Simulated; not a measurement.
**Si: levels at named points**

How do gap and band edges of Si move from rung to rung, and at what price?

Computed with an electronic-structure code (DFT PBEsol, scalar-relativistic, plane waves, PAW, unless a step's input says otherwise).

That is the level of the relaxation; later steps name their own.

### Step 1. The system as given

Symmetry: P6_3/mmc, No. 194, hexagonal system. The conventional cell has a = 3.798 Å, b = 3.798 Å, c = 6.270 Å, α = 90.00°, β = 90.00°, γ = 120.00°. Around Si (site symmetry 3m) lie 4 Si at 2.33 to 2.35 Å.

Coordinates:

```
CELL_PARAMETERS angstrom
3.79782 0.00000 0.00000
-1.89891 3.28901 0.00000
0.00000 0.00000 6.26960
ATOMIC_POSITIONS crystal
Si 0.66667 0.33333 0.06290
Si 0.33333 0.66667 0.56290
Si 0.66667 0.33333 0.43710
Si 0.33333 0.66667 0.93710
```

### Step 2. Quick check of gap, pressure and forces

File input.yaml:

```yaml
crystal:
  lattice:
    - [3.79782128, 0.0, 0.0]
    - [-1.89891064, 3.28900971, 0.0]
    - [0.0, 0.0, 6.26959845]
  atoms:
    - { symbol: Si, position: [0.66666667, 0.33333333, 0.06290125] }
    - { symbol: Si, position: [0.33333333, 0.66666667, 0.56290125] }
    - { symbol: Si, position: [0.66666667, 0.33333333, 0.43709875] }
    - { symbol: Si, position: [0.33333333, 0.66666667, 0.93709875] }
basis:
  ecutwfc: 420
kpoints:
  mp_grid: { grid: [6, 6, 4] }
hamiltonian:
  xc: pbesol
scf:
  occupations: { method: gaussian, width: 0.1 }
output:
  forces: true
  stress: true
  eigenvalues: true
```

Launch:

```sh
> dft run input.yaml --threads 2 --pin off --max-ram 5120MiB --backend cpu --events-out ev --progress --plain --runs-dir out
```

Standard output, cut to the lines that bear on the results:

```text
Warning: RAYON_NUM_THREADS=2 ignored (pool sized by the plan → 2); use --threads N
[...]
Pseudopotentials: kind: paw
Pseudopotential: Si, paw, valence charge 4, recommended cutoff 420 eV (normal), Si.paw
Functional definition: PBEsol
[...]
Crystal: 4 atoms, lattice volume = 78.314 Å³
Basis set: ecut = 420 eV, 1521 PW (Γ), exchange–correlation on 54×54×90 points (8 copies of the dense FFT grid, shifted against one another)
Bands: 12, of which v1, the nominal top of the filled ones, is band 8 counted from 1 (7 counted from 0)
Symmetry: 24 space group operations
Space group: P63/mmc (ITA 194), of the structure as read, at distance tolerance 4.3e-5 Å
k-points: 21 of 144
[...]
SCF iter   1: F=—  HF=-2485.891270 eV  |F-HF|=—  |Δ(HF+E_count)|=         —  Δρ=2.36e-3  dr2=4.63e-3  ethr=1.77e-3  ⟨swp⟩=5.8  Hψ=1744  notcnv=0
[...]
SCF iter   6: F=-2485.891073 eV  HF=-2485.891073 eV  |F-HF|=5.91e-12  |Δ(HF+E_count)|=   1.79e-9  Δρ=1.37e-7  dr2=1.33e-11  ethr=1.22e-11  ⟨swp⟩=1.6  Hψ=755  notcnv=0
[...]
SCF converged after 6 iterations
Free energy (F): -2485.891073 eV
[...]
E sigma→0 (E₀):  -2485.890836 eV
Entropy (-TS):   -0.000475 eV (-0.119 meV/atom)
Fermi energy:    6.802276 eV
[...]
--- Forces (eV/Å), atoms counted from 1 ---
  atom   1  Si    -0.00000000    -0.00000000    -0.00199593
  atom   2  Si    -0.00000000     0.00000000    -0.00199593
  atom   3  Si     0.00000000    -0.00000000     0.00199593
  atom   4  Si     0.00000000     0.00000000     0.00199593
[...]
--- Stress (GPa, compression-positive) ---
        2.316422       0.000000       0.000000
       -0.000000       2.316422       0.000000
        0.000000       0.000000       2.328548
  P = ⅓ Tr σ = 2.3205 GPa (23.205 kbar)
--- Band table (eV; the first three rows and the last of 21) ---
  k-point 0: bands = ["-5.7366", "-3.3615", "-0.7125", "5.1152", "5.1152", "6.3314", "6.6911", "6.6911", "7.6996", "8.6175", "8.6175", "9.0364"]
[...]
```


From the probe: pressure 2.3 GPa, largest force 0.00 eV/Å, gap on this mesh 0.24 eV. The gap decides the next run's mesh: 12×12×6 points and a smearing of 0.01 eV.

### Step 3. The relaxation

input.yaml: that of step 2 with these lines changed.

```diff
@@ -13,3 +13,3 @@
 kpoints:
-  mp_grid: { grid: [6, 6, 4] }
+  mp_grid: { grid: [12, 12, 6] }
 hamiltonian:
@@ -17,3 +17,3 @@
 scf:
-  occupations: { method: gaussian, width: 0.1 }
+  occupations: { method: gaussian, width: 0.01 }
 output:
@@ -22 +22,10 @@
   eigenvalues: true
+  write_density: true
+  write_potential: true
+  elf: true
+  volumetric_format: npy
+relax:
+  adjacent_minimum: "off"
+  f_tol: 0.005
+  max_steps: 80
+  cell: { stress_tol: 0.05 }
```

Launch:

```sh
> dft run input.yaml --threads 2 --pin off --max-ram 5120MiB --backend cpu --events-out ev --progress --plain --runs-dir out
```

Standard output, cut to the lines that bear on the results:

```text
Warning: RAYON_NUM_THREADS=2 ignored (pool sized by the plan → 2); use --threads N
[...]
[... 3 set-up lines as earlier in the session ...]
[...]
Crystal: 4 atoms, lattice volume = 78.314 Å³
Basis set: ecut = 420 eV, 1521 PW (Γ), exchange–correlation on 54×54×90 points (8 copies of the dense FFT grid, shifted against one another)
Bands: 12, of which v1, the nominal top of the filled ones, is band 8 counted from 1 (7 counted from 0)
[... 2 set-up lines as earlier in the session ...]
k-points: 76 of 864
[...]
SCF iter   1: F=—  HF=-2485.919857 eV  |F-HF|=—  |Δ(HF+E_count)|=         —  Δρ=2.48e-3  dr2=5.49e-3  ethr=1.77e-3  ⟨swp⟩=6.5  Hψ=6710  notcnv=0
[...]
  P = ⅓ Tr σ = 0.0030 GPa (0.030 kbar)
--- Band table (eV; the first three rows and the last of 76) ---
  k-point 0: bands = ["-5.8229", "-3.5157", "-0.8502", "4.9037", "4.9037", "6.0756", "6.4359", "6.4359", "7.4059", "8.3860", "8.3860", "8.7234"]
[...]
--- Relaxed structure (4 steps of the walk, 4 accepted, 1 SCFs on fresh bases) ---
  F+E_penalty+E_count = -2485.93210696 eV   max|allowed force component| = 1.256e-4 eV/Å   (the final SCF, on the basis selected at the relaxed cell)
  cell:  # Å, volume = 80.1253 Å³
    - [3.824553785256002, -3.6471525315169576e-33, -2.8493379152476226e-34]
    - [-1.912276892628001, 3.3121607361716325, -1.5364498646609493e-34]
    - [-4.703803379133481e-34, -5.6445640549601774e-34, 6.3252491084569815]
  atoms:
    - { symbol: Si, position: [0.6666666666666666, 0.3333333333333333, 0.06301910343921382] }
    - { symbol: Si, position: [0.3333333333333333, 0.6666666666666666, 0.5630191034392139] }
    - { symbol: Si, position: [0.6666666666666666, 0.3333333333333333, 0.4369808965607862] }
    - { symbol: Si, position: [0.3333333333333333, 0.6666666666666666, 0.9369808965607862] }
```


The steps of the relaxation:

```
step  E - E(step 1) (eV/cell)  largest force component (eV/Å)  pressure (GPa)  volume (Å³)
   1                   0.0000                          0.0082            2.26        78.31
   2                  -0.0116                          0.0105            0.50        79.69
   3                  -0.0122                          0.0062            0.00        80.13
   4                  -0.0123                          0.0001           -0.01        80.13
   5                  -0.0127                          0.0001            0.00        80.13
```

Step 1 is the start. Step 5 repeats the geometry before it on a plane-wave basis chosen anew for that cell, so its energy need not be comparable with the rows above.

|  | before | after | change |
| --- | --- | --- | --- |
| a (Å) | 3.798 | 3.825 | +0.7 % |
| b (Å) | 3.798 | 3.825 | +0.7 % |
| c (Å) | 6.270 | 6.325 | +0.9 % |
| volume (Å³/atom) | 19.58 | 20.03 | +2.3 % |
| shortest distance (Å) | 2.330 | 2.348 | +0.7 % |
| space group (0.01 Å) | P6_3/mmc | P6_3/mmc | same |

Forces and stress were held to the start's 24 operations: a distortion of lower symmetry was not tested.

Density in a lattice plane of the grid's cell (edges 3.82 and 6.33 Å, at 0.333 of the third edge), which holds Si.

Ten even steps from ' ' (0.04 e/Å³) to '@' (0.54 e/Å³):
```
====----==++******++++****++
----------------------------
::::::::::::................
............                
  ........                  
............                
::::::::::::................
----------------------------
====----==++******++++****++
++==--====**##%%++----**%%##
==--::----++####--  ..==##**
--::....::--++**--..::==**++
::..    ..::==**********++--
..        ..--++%%@@@@##==::
          ..::++%%@@@@##==::
..        ..--++%%@@@@##==::
::..    ..::==**********++--
--::....::--++**--..::==**++
==--::----++####--  ..==##**
++==--====**##%%++----**%%##
```
Columns run along the first of these edges and rows up along the second, over one cell in 14 and 20 even steps from the bottom left corner. Atoms in the plane (fractional): Si at (0.67, 0.06), Si at (0.67, 0.44).

ELF in the same plane.

Ten even steps from ' ' (0.04) to '@' (0.95):
```
%%**++++##%%%%##++--==**%%%%
**++====++******++====++****
============----::::::------
::--==----::..          ....
::--==--::..                
::--==----::..          ....
============----::::::------
**++====++******++====++****
%%**++++##%%%%##++--==**%%%%
%%##****##%%%%##==::::++%%@@
%%**++++##%%%%**--------##%%
**==----++****==::--::--++##
==::....--==++************++
::      ..--++%%@@@@@@%%##++
::        --**%%@@@@@@@@##++
::      ..--++%%@@@@@@%%##++
==::....--==++************++
**==----++****==::--::--++##
%%**++++##%%%%**--------##%%
%%##****##%%%%##==::::++%%@@
```
Columns run along the first of these edges and rows up along the second, over one cell in 14 and 20 even steps from the bottom left corner. Atoms in the plane (fractional): Si at (0.67, 0.06), Si at (0.67, 0.44).

Both are smooth fields of the valence electrons: close to the nuclei they are not physical.

Outside the cores ELF peaks at 0.95 on the Si–Si line, 1.2 Å from Si.

### Step 4. Band edges over the whole zone

File input.yaml:

```yaml
crystal:
  lattice:
    - [3.8245537853, 0.0, 0.0]
    - [-1.9122768926, 3.3121607362, 0.0]
    - [0.0, 0.0, 6.3252491085]
  atoms:
    - { symbol: Si, position: [0.6666666667, 0.3333333333, 0.0630191034] }
    - { symbol: Si, position: [0.3333333333, 0.6666666667, 0.5630191034] }
    - { symbol: Si, position: [0.6666666667, 0.3333333333, 0.4369808966] }
    - { symbol: Si, position: [0.3333333333, 0.6666666667, 0.9369808966] }
basis:
  ecutwfc: 420
kpoints:
  mp_grid: { grid: [12, 12, 6] }
  band_path: { path: [VBM, CBM], npoints: 2 }
hamiltonian:
  xc: pbesol
scf:
  occupations: { method: gaussian, width: 0.01 }
output:
  forces: true
  stress: true
  eigenvalues: true
```

Launch:

```sh
> dft run input.yaml --threads 2 --pin off --max-ram 5120MiB --backend cpu --events-out ev --progress --plain --runs-dir out
```

Standard output, cut to the lines that bear on the results:

```text
Warning: RAYON_NUM_THREADS=2 ignored (pool sized by the plan → 2); use --threads N
[...]
[... 3 set-up lines as earlier in the session ...]
[...]
Crystal: 4 atoms, lattice volume = 80.125 Å³
Basis set: ecut = 420 eV, 1581 PW (Γ), exchange–correlation on 54×54×90 points (8 copies of the dense FFT grid, shifted against one another)
Bands: 12, of which v1, the nominal top of the filled ones, is band 8 counted from 1 (7 counted from 0)
[... 2 set-up lines as earlier in the session ...]
k-points: 76 of 864
[...]
SCF iter   1: F=—  HF=-2485.932883 eV  |F-HF|=—  |Δ(HF+E_count)|=         —  Δρ=2.65e-3  dr2=6.73e-3  ethr=1.77e-3  ⟨swp⟩=6.5  Hψ=6708  notcnv=0
[...]
NSCF: frozen V_eff on 28 k-points
NSCF: frozen V_eff on 28 k-points
NSCF: frozen V_eff on 9 k-points
NSCF: frozen V_eff on 8 k-points
NSCF: frozen V_eff on 8 k-points
NSCF: frozen V_eff on 8 k-points
NSCF: frozen V_eff on 5 k-points
NSCF: frozen V_eff on 3 k-points
SCF converged after 6 iterations
Free energy (F): -2485.932107 eV
[...]
E sigma→0 (E₀):  -2485.932107 eV
Fermi energy:    6.583590 eV
[...]
--- Forces (eV/Å), atoms counted from 1 ---
  atom   1  Si     0.00000000     0.00000000    -0.00012474
  atom   2  Si    -0.00000000    -0.00000000    -0.00012474
  atom   3  Si     0.00000000     0.00000000     0.00012474
  atom   4  Si    -0.00000000    -0.00000000     0.00012474
[...]
--- Stress (GPa, compression-positive) ---
        0.008613       0.000000      -0.000000
        0.000000       0.008613       0.000000
       -0.000000       0.000000      -0.008213
  P = ⅓ Tr σ = 0.0030 GPa (0.030 kbar)
--- Band table (eV; the first three rows and the last of 76) ---
  k-point 0: bands = ["-5.8229", "-3.5157", "-0.8502", "4.9037", "4.9037", "6.0756", "6.4359", "6.4359", "7.4059", "8.3860", "8.3860", "8.7234"]
[...]
```


(Continued in part 2 of 2.)

Time and hardware: 5 timed runs behind this (inputs of 4 atoms) needed 1.6 to 23 s of wall time each (median 4.1 s), on 2 threads of Intel Xeon Platinum 8488C (Sapphire Rapids) or Intel Xeon at 2.1 GHz (Emerald Rapids). For example: PBEsol single point, 1.6 s; PBEsol cell relaxation, 23 s. The times give a sense of scale, and aren't a controlled comparison. The hosts were shared, and the program was a development build.
